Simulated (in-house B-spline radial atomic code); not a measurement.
# Bk⁹⁺: excited configurations

How much energy does it take to promote electrons of Bk⁹⁺ to other shells? Each configuration is solved by itself and compared with the reference.

Method: scalar-relativistic (spin-free one-electron X2C) SCAN, spin-polarised, spherical fractional occupations, Fermi nucleus, basis-set limit. Code: in-house B-spline radial atomic code version 1.

**1. What is computed**

| Item | Value |
| --- | --- |
| element | berkelium (Z = 97) |
| charge | +9 |
| electrons | 88 |
| configuration | [Xe] 4f14 5d10 5f6 6s2 6p2 |
| Hamiltonian | scalar-relativistic (X2C) |
| nucleus | Fermi, rms radius 5.815 fm |

The outer shells:

[Xe] 4f14 5d10 5f6 6s2 6p2
```
[Xe] core
4f [↑↓][↑↓][↑↓][↑↓][↑↓][↑↓][↑↓]
5d [↑↓][↑↓][↑↓][↑↓][↑↓]
5f [↑ ][↑ ][↑ ][↑ ][↑ ][↑ ][  ]
6s [↑↓]
6p [↑ ][↑ ][  ]
```

Where spins are not typed, each open shell is filled with up spins first.

**2. The reference configuration**

Settings of the run:

```ini
Z = 97
electrons = 88.0
configuration = [Xe] 4f14 5d10 5f6 6s2 6p2
hamiltonian = x2c
method = scan,scan
spin_polarised = True
nucleus = fermi
rms_radius = 5.815319278795736
mass_number = 247
atomic_mass = 247.070305889
speed_of_light = 137.035999084
```

The program writes no log. Results of the run, from its result record (rounded, main fields):

```text
status: converged
scf [iteration, energy, orbital gradient]:
  - [1, -32068.363018, 0.381]
  - [2, -32068.3945556, 0.00531]
  - [3, -32068.3945763, 0.00245]
  - [4, -32068.3945812, 0.00113]
  - [5, -32068.3945829, 0.000109]
  - [6, -32068.3945829, 9.72e-06]
  - [7, -32068.3945829, 1.82e-06]
  - [8, -32068.3945829, 2.52e-07]
energy [hartree]: {"total": -32068.3945829, "kinetic": 40502.060302, "nuclear": -83516.5018732, "coulomb": 11479.748122, "xc": -533.701133748}
orbitals [hartree, bohr; first row names the columns]:
  - ["name", "occ", "eps", "<r>", "<r^2>", "<1/r>", "r_max"]
  - ["1s up", 1.0, -4839.448, 0.011625, 0.00019756, 159.05, 0.0062532]
  - ["1s down", 1.0, -4839.4425, 0.011625, 0.00019756, 159.05, 0.0062532]
  - ["2s up", 1.0, -928.53462, 0.051736, 0.0032495, 38.438, 0.04417]
  - ["2s down", 1.0, -928.52921, 0.051735, 0.0032494, 38.438, 0.04417]
  - ["2p up", 3.0, -764.76917, 0.049054, 0.0029714, 26.647, 0.037612]
  - ["2p down", 3.0, -764.76206, 0.049053, 0.0029714, 26.647, 0.037612]
  - ["3s up", 1.0, -242.76635, 0.13565, 0.021235, 13.419, 0.12622]
  - ["3s down", 1.0, -242.73032, 0.13564, 0.021232, 13.421, 0.12622]
  - ["3p up", 3.0, -197.4935, 0.14052, 0.023047, 10.353, 0.12946]
  - ["3p down", 3.0, -197.45258, 0.14051, 0.023043, 10.354, 0.12945]
  - ["3d up", 5.0, -158.05807, 0.12944, 0.019589, 9.2525, 0.10677]
  - ["3d down", 5.0, -158.02044, 0.12943, 0.019585, 9.2534, 0.10676]
  - ["4s up", 1.0, -67.716501, 0.29351, 0.097407, 5.6152, 0.28091]
  - ["4s down", 1.0, -67.686545, 0.29356, 0.097429, 5.6128, 0.28101]
  - ["4p up", 3.0, -52.80226, 0.31667, 0.11405, 4.5646, 0.30068]
  - ["4p down", 3.0, -52.775048, 0.31666, 0.11403, 4.5638, 0.30079]
  - ["4d up", 5.0, -37.899367, 0.32969, 0.1251, 4.0348, 0.30479]
  - ["4d down", 5.0, -37.865199, 0.3296, 0.12501, 4.035, 0.30489]
  - ["5s up", 1.0, -19.20331, 0.60228, 0.40526, 2.4777, 0.57578]
  - ["5s down", 1.0, -19.082931, 0.60159, 0.40445, 2.4829, 0.57489]
  - ["5p up", 3.0, -14.447254, 0.67408, 0.50931, 2.0513, 0.63939]
  - ["5p down", 3.0, -14.301452, 0.67289, 0.50777, 2.0569, 0.63788]
  - ["4f up", 7.0, -23.067581, 0.32172, 0.12052, 3.6752, 0.26236]
  - ["4f down", 7.0, -23.014659, 0.32152, 0.12032, 3.6761, 0.2625]
  - ["5d up", 5.0, -9.4244754, 0.77776, 0.68439, 1.7119, 0.71593]
  - ["5d down", 5.0, -9.2352528, 0.77525, 0.68061, 1.7202, 0.71306]
  - ["5f up", 6.0, -4.8311186, 1.0101, 1.1789, 1.2744, 0.86079]
  - ["6s up", 1.0, -6.5151953, 1.2402, 1.704, 1.106, 1.1781]
  - ["6s down", 1.0, -6.2964217, 1.2378, 1.6988, 1.1112, 1.1775]
  - ["6p up", 2.0, -5.1673632, 1.4273, 2.2542, 0.91746, 1.3542]
sum_r [bohr^k]: {"-1": 912.9227, "1": 37.51863, "2": 29.88726}
```

Run time: 0.42 s. Hardware: 1 thread, shared host.

Meta-GGA runs start from a PBE run whose iterations are not counted.

**3. [Xe] 4f13 5d10 5f6 6s2 6p2 6f1**

Settings: those of step 2 with these lines changed.

```diff
@@ -2,3 +2,3 @@
 electrons = 88.0
-configuration = [Xe] 4f14 5d10 5f6 6s2 6p2
+configuration = [Xe] 4f13 5d10 5f6 6s2 6p2 6f1
 hamiltonian = x2c
```

Main fields:

```text
status: converged
scf [iteration, energy, orbital gradient]:
  - [1, -32047.1772516, 0.382]
  - [2, -32047.2093348, 0.00492]
  - [3, -32047.2093643, 0.00229]
  - [4, -32047.2093692, 0.00107]
  - [5, -32047.2093709, 0.000108]
  - [6, -32047.209371, 9.79e-06]
  - [7, -32047.209371, 2.96e-06]
  - [8, -32047.209371, 9.84e-07]
  - [9, -32047.209371, 1.11e-07]
energy [hartree]: {"total": -32047.209371, "kinetic": 40484.4299317, "nuclear": -83381.9289009, "coulomb": 11381.7041801, "xc": -531.41458185}
orbitals [hartree, bohr; first row names the columns]:
  - ["name", "occ", "eps", "<r>"]
  - ["1s up", 1.0, -4840.8605, 0.011625]
  - ["1s down", 1.0, -4840.8547, 0.011625]
  - ["2s up", 1.0, -930.02313, 0.051738]
  - ["2s down", 1.0, -930.01361, 0.051738]
  - ["2p up", 3.0, -766.25336, 0.049057]
  - ["2p down", 3.0, -766.2423, 0.049056]
  - ["3s up", 1.0, -244.36237, 0.13565]
  - ["3s down", 1.0, -244.27792, 0.13562]
  - ["3p up", 3.0, -199.0883, 0.14051]
  - ["3p down", 3.0, -198.99131, 0.14048]
  - ["3d up", 5.0, -159.64983, 0.12944]
  - ["3d down", 5.0, -159.56235, 0.1294]
  - ["4s up", 1.0, -69.077607, 0.29278]
  - ["4s down", 1.0, -68.953839, 0.2929]
  - ["4p up", 3.0, -54.101616, 0.31555]
  - ["4p down", 3.0, -53.987594, 0.31565]
  - ["4d up", 5.0, -39.168657, 0.32792]
  - ["4d down", 5.0, -39.049485, 0.328]
  - ["5s up", 1.0, -19.951061, 0.597]
  - ["5s down", 1.0, -19.787141, 0.59662]
  - ["5p up", 3.0, -15.11161, 0.66633]
  - ["5p down", 3.0, -14.926506, 0.6657]
  - ["4f up", 7.0, -24.38572, 0.31858]
  - ["4f down", 6.0, -24.23685, 0.31867]
  - ["5d up", 5.0, -9.9954027, 0.76366]
  - ["5d down", 5.0, -9.7742447, 0.76222]
  - ["5f up", 6.0, -5.2643026, 0.96742]
  - ["6s up", 1.0, -6.8393567, 1.2175]
  - ["6s down", 1.0, -6.5953056, 1.2137]
  - ["6p up", 2.0, -5.4360613, 1.3955]
  - ["6f up", 1.0, -2.5162552, 2.2514]
sum_r [bohr^k]: {"-1": 911.5412, "1": 38.82768, "2": 34.16808}
energy_minus_base [hartree]: 21.1852119
```

Run time: 0.33 s. Hardware: 1 thread, shared host.

energy_minus_base is the energy less that of the reference run.

**4. Run with [Xe] 4f14 5d9 5f6 6s2 6p2 6d1**

Settings: those of step 3 with these lines changed.

```diff
@@ -2,3 +2,3 @@
 electrons = 88.0
-configuration = [Xe] 4f13 5d10 5f6 6s2 6p2 6f1
+configuration = [Xe] 4f14 5d9 5f6 6s2 6p2 6d1
 hamiltonian = x2c
```

Main fields:

```text
status: converged
scf [iteration, energy, orbital gradient]:
  - [1, -32062.7514829, 0.381]
  - [2, -32062.7833624, 0.0037]
  - [3, -32062.7833864, 0.0018]
  - [4, -32062.7833913, 0.000938]
  - [5, -32062.7833929, 8.64e-05]
  - [6, -32062.7833929, 8.91e-06]
  - [7, -32062.7833929, 1.99e-06]
  - [8, -32062.7833929, 5.28e-07]
energy [hartree]: {"total": -32062.7833929, "kinetic": 40496.8707549, "nuclear": -83472.053334, "coulomb": 11445.4782607, "xc": -533.079074487}
orbitals [hartree, bohr; first row names the columns]:
  - ["name", "occ", "eps", "<r>"]
  - ["1s up", 1.0, -4839.9136, 0.011625]
  - ["1s down", 1.0, -4839.9074, 0.011625]
  - ["2s up", 1.0, -929.00696, 0.051735]
  - ["2s down", 1.0, -928.99218, 0.051735]
  - ["2p up", 3.0, -765.24215, 0.049053]
  - ["2p down", 3.0, -765.22542, 0.049053]
  - ["3s up", 1.0, -243.20886, 0.13564]
  - ["3s down", 1.0, -243.16641, 0.13563]
  - ["3p up", 3.0, -197.93607, 0.14051]
  - ["3p down", 3.0, -197.88732, 0.1405]
  - ["3d up", 5.0, -158.50604, 0.12943]
  - ["3d down", 5.0, -158.45693, 0.12942]
  - ["4s up", 1.0, -68.145014, 0.29347]
  - ["4s down", 1.0, -68.099487, 0.29354]
  - ["4p up", 3.0, -53.227464, 0.31662]
  - ["4p down", 3.0, -53.187038, 0.3166]
  - ["4d up", 5.0, -38.324758, 0.32961]
  - ["4d down", 5.0, -38.274887, 0.32948]
  - ["5s up", 1.0, -19.605651, 0.60115]
  - ["5s down", 1.0, -19.402308, 0.59982]
  - ["5p up", 3.0, -14.828686, 0.67156]
  - ["5p down", 3.0, -14.594871, 0.67035]
  - ["4f up", 7.0, -23.493099, 0.32158]
  - ["4f down", 7.0, -23.422421, 0.32128]
  - ["5d up", 5.0, -9.7682968, 0.77142]
  - ["5d down", 4.0, -9.5031334, 0.77024]
  - ["5f up", 6.0, -5.0997511, 0.9854]
  - ["6s up", 1.0, -6.7034227, 1.2258]
  - ["6s down", 1.0, -6.4619696, 1.2217]
  - ["6p up", 2.0, -5.3198868, 1.4099]
  - ["6d up", 1.0, -3.8176016, 1.6967]
sum_r [bohr^k]: {"-1": 912.4664, "1": 38.15289, "2": 31.73737}
energy_minus_base [hartree]: 5.61119001
```

Run time: 0.31 s. Hardware: 1 thread, shared host.

**5. Configuration [Xe] 4f13 5d10 5f6 6s2 6p2 7p1**

Settings: those of step 4 with these lines changed.

```diff
@@ -2,3 +2,3 @@
 electrons = 88.0
-configuration = [Xe] 4f14 5d9 5f6 6s2 6p2 6d1
+configuration = [Xe] 4f13 5d10 5f6 6s2 6p2 7p1
 hamiltonian = x2c
```

Main fields:

```text
status: converged
scf [iteration, energy, orbital gradient]:
  - [1, -32047.4528653, 0.382]
  - [2, -32047.4846446, 0.00489]
  - [3, -32047.4846777, 0.00227]
  - [4, -32047.4846836, 0.00111]
  - [5, -32047.4846858, 0.000114]
  - [6, -32047.4846858, 1.02e-05]
  - [7, -32047.4846858, 3.46e-06]
  - [8, -32047.4846858, 1.1e-06]
  - [9, -32047.4846858, 1.03e-07]
energy [hartree]: {"total": -32047.4846858, "kinetic": 40485.0874667, "nuclear": -83378.7995711, "coulomb": 11377.5785587, "xc": -531.351140067}
orbitals [hartree, bohr; first row names the columns]:
  - ["name", "occ", "eps", "<r>"]
  - ["1s up", 1.0, -4840.8956, 0.011625]
  - ["1s down", 1.0, -4840.8885, 0.011625]
  - ["2s up", 1.0, -930.06723, 0.051738]
  - ["2s down", 1.0, -930.05714, 0.051738]
  - ["2p up", 3.0, -766.29717, 0.049057]
  - ["2p down", 3.0, -766.28513, 0.049056]
  - ["3s up", 1.0, -244.41363, 0.13565]
  - ["3s down", 1.0, -244.32957, 0.13562]
  - ["3p up", 3.0, -199.13944, 0.14051]
  - ["3p down", 3.0, -199.04289, 0.14048]
  - ["3d up", 5.0, -159.70099, 0.12944]
  - ["3d down", 5.0, -159.6138, 0.1294]
  - ["4s up", 1.0, -69.127429, 0.29277]
  - ["4s down", 1.0, -69.003388, 0.29289]
  - ["4p up", 3.0, -54.151112, 0.31555]
  - ["4p down", 3.0, -54.036763, 0.31565]
  - ["4d up", 5.0, -39.218259, 0.32792]
  - ["4d down", 5.0, -39.098633, 0.32799]
  - ["5s up", 1.0, -19.991565, 0.59674]
  - ["5s down", 1.0, -19.835123, 0.59657]
  - ["5p up", 3.0, -15.149048, 0.66608]
  - ["5p down", 3.0, -14.973567, 0.6656]
  - ["4f up", 7.0, -24.435977, 0.31856]
  - ["4f down", 6.0, -24.287029, 0.31866]
  - ["5d up", 5.0, -10.033005, 0.76342]
  - ["5d down", 5.0, -9.8194713, 0.76195]
  - ["5f up", 6.0, -5.3034109, 0.96566]
  - ["6s up", 1.0, -6.8711256, 1.2142]
  - ["6s down", 1.0, -6.6338429, 1.2133]
  - ["6p up", 2.0, -5.4608854, 1.3916]
  - ["7p up", 1.0, -2.8299526, 2.5305]
sum_r [bohr^k]: {"-1": 911.5089, "1": 39.08062, "2": 35.47316}
energy_minus_base [hartree]: 20.9098971
```

Run time: 0.33 s. Hardware: 1 thread, shared host.

**6. Run with [Xe] 4f13 5d10 5f6 6s2 6p2 7d1**

Settings: those of step 5 with these lines changed.

```diff
@@ -2,3 +2,3 @@
 electrons = 88.0
-configuration = [Xe] 4f13 5d10 5f6 6s2 6p2 7p1
+configuration = [Xe] 4f13 5d10 5f6 6s2 6p2 7d1
 hamiltonian = x2c
```

Main fields:

```text
status: converged
scf [iteration, energy, orbital gradient]:
  - [1, -32046.8493808, 0.382]
  - [2, -32046.880802, 0.00497]
  - [3, -32046.8808288, 0.00232]
  - [4, -32046.8808333, 0.00108]
  - [5, -32046.8808349, 0.000114]
  - [6, -32046.8808349, 9.48e-06]
  - [7, -32046.8808349, 3.13e-06]
  - [8, -32046.8808349, 9.71e-07]
  - [9, -32046.8808349, 8.83e-08]
energy [hartree]: {"total": -32046.8808349, "kinetic": 40484.2532725, "nuclear": -83372.4358184, "coulomb": 11372.6058786, "xc": -531.304167688}
orbitals [hartree, bohr; first row names the columns]:
  - ["name", "occ", "eps", "<r>"]
  - ["1s up", 1.0, -4840.9592, 0.011625]
  - ["1s down", 1.0, -4840.9533, 0.011625]
  - ["2s up", 1.0, -930.12542, 0.051738]
  - ["2s down", 1.0, -930.11532, 0.051738]
  - ["2p up", 3.0, -766.35544, 0.049057]
  - ["2p down", 3.0, -766.34374, 0.049056]
  - ["3s up", 1.0, -244.47049, 0.13565]
  - ["3s down", 1.0, -244.38687, 0.13562]
  - ["3p up", 3.0, -199.19635, 0.14051]
  - ["3p down", 3.0, -199.10024, 0.14048]
  - ["3d up", 5.0, -159.75768, 0.12944]
  - ["3d down", 5.0, -159.67073, 0.1294]
  - ["4s up", 1.0, -69.184568, 0.29277]
  - ["4s down", 1.0, -69.060661, 0.29289]
  - ["4p up", 3.0, -54.208173, 0.31555]
  - ["4p down", 3.0, -54.094052, 0.31565]
  - ["4d up", 5.0, -39.275096, 0.32791]
  - ["4d down", 5.0, -39.1558, 0.32799]
  - ["5s up", 1.0, -20.051877, 0.59681]
  - ["5s down", 1.0, -19.891335, 0.59656]
  - ["5p up", 3.0, -15.209789, 0.66607]
  - ["5p down", 3.0, -15.029592, 0.66557]
  - ["4f up", 7.0, -24.492684, 0.31856]
  - ["4f down", 6.0, -24.34416, 0.31865]
  - ["5d up", 5.0, -10.091778, 0.76316]
  - ["5d down", 5.0, -9.8752876, 0.76188]
  - ["5f up", 6.0, -5.3581312, 0.96453]
  - ["6s up", 1.0, -6.9160695, 1.2129]
  - ["6s down", 1.0, -6.686646, 1.2124]
  - ["6p up", 2.0, -5.5036292, 1.3892]
  - ["7d up", 1.0, -2.2418275, 3.0025]
sum_r [bohr^k]: {"-1": 911.4435, "1": 39.53708, "2": 38.33084}
energy_minus_base [hartree]: 21.5137479
```

Run time: 0.34 s. Hardware: 1 thread, shared host.

**7. Configuration [Xe] 4f14 5d10 5f6 6s2 6p1 7p1**

Settings: those of step 6 with these lines changed.

```diff
@@ -2,3 +2,3 @@
 electrons = 88.0
-configuration = [Xe] 4f13 5d10 5f6 6s2 6p2 7d1
+configuration = [Xe] 4f14 5d10 5f6 6s2 6p1 7p1
 hamiltonian = x2c
```

Main fields:

```text
status: converged
scf [iteration, energy, orbital gradient]:
  - [1, -32065.8296898, 0.381]
  - [2, -32065.8615282, 0.00537]
  - [3, -32065.8615468, 0.00252]
  - [4, -32065.8615513, 0.00118]
  - [5, -32065.8615529, 0.000102]
  - [6, -32065.861553, 9.26e-06]
  - [7, -32065.861553, 1.33e-06]
  - [8, -32065.861553, 2.44e-07]
energy [hartree]: {"total": -32065.861553, "kinetic": 40499.2084915, "nuclear": -83489.8469484, "coulomb": 11458.0098709, "xc": -533.232966859}
orbitals [hartree, bohr; first row names the columns]:
  - ["name", "occ", "eps", "<r>"]
  - ["1s up", 1.0, -4839.721, 0.011625]
  - ["1s down", 1.0, -4839.7174, 0.011625]
  - ["2s up", 1.0, -928.79746, 0.051736]
  - ["2s down", 1.0, -928.79303, 0.051735]
  - ["2p up", 3.0, -765.03229, 0.049053]
  - ["2p down", 3.0, -765.0268, 0.049053]
  - ["3s up", 1.0, -243.021, 0.13565]
  - ["3s down", 1.0, -242.98565, 0.13564]
  - ["3p up", 3.0, -197.74808, 0.14052]
  - ["3p down", 3.0, -197.70791, 0.14051]
  - ["3d up", 5.0, -158.31276, 0.12944]
  - ["3d down", 5.0, -158.27601, 0.12943]
  - ["4s up", 1.0, -67.967791, 0.29351]
  - ["4s down", 1.0, -67.939083, 0.29355]
  - ["4p up", 3.0, -53.053249, 0.31666]
  - ["4p down", 3.0, -53.02718, 0.31665]
  - ["4d up", 5.0, -38.149664, 0.32967]
  - ["4d down", 5.0, -38.117011, 0.32958]
  - ["5s up", 1.0, -19.44948, 0.60246]
  - ["5s down", 1.0, -19.327174, 0.60142]
  - ["5p up", 3.0, -14.694831, 0.67417]
  - ["5p down", 3.0, -14.543085, 0.6726]
  - ["4f up", 7.0, -23.317354, 0.32168]
  - ["4f down", 7.0, -23.266038, 0.32149]
  - ["5d up", 5.0, -9.6678518, 0.77695]
  - ["5d down", 5.0, -9.4734336, 0.77443]
  - ["5f up", 6.0, -5.0485696, 0.99958]
  - ["6s up", 1.0, -6.7190467, 1.2298]
  - ["6s down", 1.0, -6.5054452, 1.2304]
  - ["6p up", 1.0, -5.3357175, 1.4104]
  - ["7p up", 1.0, -2.7957429, 2.5654]
sum_r [bohr^k]: {"-1": 912.6487, "1": 38.54963, "2": 34.60877}
energy_minus_base [hartree]: 2.53302992
```

Run time: 0.32 s. Hardware: 1 thread, shared host.

**8. Run with [Xe] 4f14 5d9 5f7 6s2 6p2**

Settings: those of step 7 with these lines changed.

```diff
@@ -2,3 +2,3 @@
 electrons = 88.0
-configuration = [Xe] 4f14 5d10 5f6 6s2 6p1 7p1
+configuration = [Xe] 4f14 5d9 5f7 6s2 6p2
 hamiltonian = x2c
```

Main fields:

```text
status: converged
scf [iteration, energy, orbital gradient]:
  - [1, -32063.988585, 0.38]
  - [2, -32064.0205597, 0.00373]
  - [3, -32064.0205801, 0.00195]
  - [4, -32064.0205853, 0.00104]
  - [5, -32064.0205872, 8.09e-05]
  - [6, -32064.0205872, 8.17e-06]
  - [7, -32064.0205872, 2.05e-06]
  - [8, -32064.0205872, 2.82e-07]
energy [hartree]: {"total": -32064.0205872, "kinetic": 40497.5204529, "nuclear": -83496.7244154, "coulomb": 11468.7880846, "xc": -533.604709267}
orbitals [hartree, bohr; first row names the columns]:
  - ["name", "occ", "eps", "<r>"]
  - ["1s up", 1.0, -4839.6557, 0.011625]
  - ["1s down", 1.0, -4839.6499, 0.011625]
  - ["2s up", 1.0, -928.73625, 0.051735]
  - ["2s down", 1.0, -928.72294, 0.051735]
  - ["2p up", 3.0, -764.97219, 0.049053]
  - ["2p down", 3.0, -764.9571, 0.049052]
  - ["3s up", 1.0, -242.91753, 0.13564]
  - ["3s down", 1.0, -242.87183, 0.13563]
  - ["3p up", 3.0, -197.64509, 0.14051]
  - ["3p down", 3.0, -197.59274, 0.1405]
  - ["3d up", 5.0, -158.21581, 0.12943]
  - ["3d down", 5.0, -158.16421, 0.12942]
  - ["4s up", 1.0, -67.859972, 0.29348]
  - ["4s down", 1.0, -67.813457, 0.29356]
  - ["4p up", 3.0, -52.944026, 0.31663]
  - ["4p down", 3.0, -52.902746, 0.31663]
  - ["4d up", 5.0, -38.041861, 0.32964]
  - ["4d down", 5.0, -37.991159, 0.32951]
  - ["5s up", 1.0, -19.343915, 0.6021]
  - ["5s down", 1.0, -19.129286, 0.60022]
  - ["5p up", 3.0, -14.58276, 0.67327]
  - ["5p down", 3.0, -14.329047, 0.67139]
  - ["4f up", 7.0, -23.208249, 0.32166]
  - ["4f down", 7.0, -23.134886, 0.32136]
  - ["5d up", 5.0, -9.5433715, 0.77494]
  - ["5d down", 4.0, -9.2535147, 0.77363]
  - ["5f up", 7.0, -4.910848, 0.99906]
  - ["6s up", 1.0, -6.5563075, 1.2349]
  - ["6s down", 1.0, -6.3141995, 1.2345]
  - ["6p up", 2.0, -5.194749, 1.4218]
sum_r [bohr^k]: {"-1": 912.7198, "1": 37.6254, "2": 30.09495}
energy_minus_base [hartree]: 4.37399566
```

Wall time 0.31 s (1 thread, shared host).

**9. The excitation energies**

| net move | configuration | 2|M_S|+1 | energy above the reference (eV) | largest <r> (bohr) |
| --- | --- | --- | --- | --- |
| 6p → 7p | [Xe] 4f14 5d10 5f6 6s2 6p1 7p1 | 9 | 68.927 | 2.57 |
| 5d → 5f | [Xe] 4f14 5d9 5f7 6s2 6p2 | 11 | 119.02 | 1.42 |
| 5d → 6d | [Xe] 4f14 5d9 5f6 6s2 6p2 6d1 | 11 | 152.69 | 1.70 |
| 4f → 7p | [Xe] 4f13 5d10 5f6 6s2 6p2 7p1 | 11 | 568.99 | 2.53 |
| 4f → 6f | [Xe] 4f13 5d10 5f6 6s2 6p2 6f1 | 11 | 576.48 | 2.25 |
| 4f → 7d | [Xe] 4f13 5d10 5f6 6s2 6p2 7d1 | 11 | 585.42 | 3.00 |

What this shows: At the bottom stands 6p → 7p (68.927 eV), at the top 4f → 7d (585.42 eV). 3 of them lie more than 60 % above minus the reference's highest level (131.46 eV), in the range where a state can decay by emitting an electron. The reference has 2|M_S|+1 = 9; 5 of the configurations differ from it in spin. These are spherical averages at the typed spins, not spectroscopic levels.
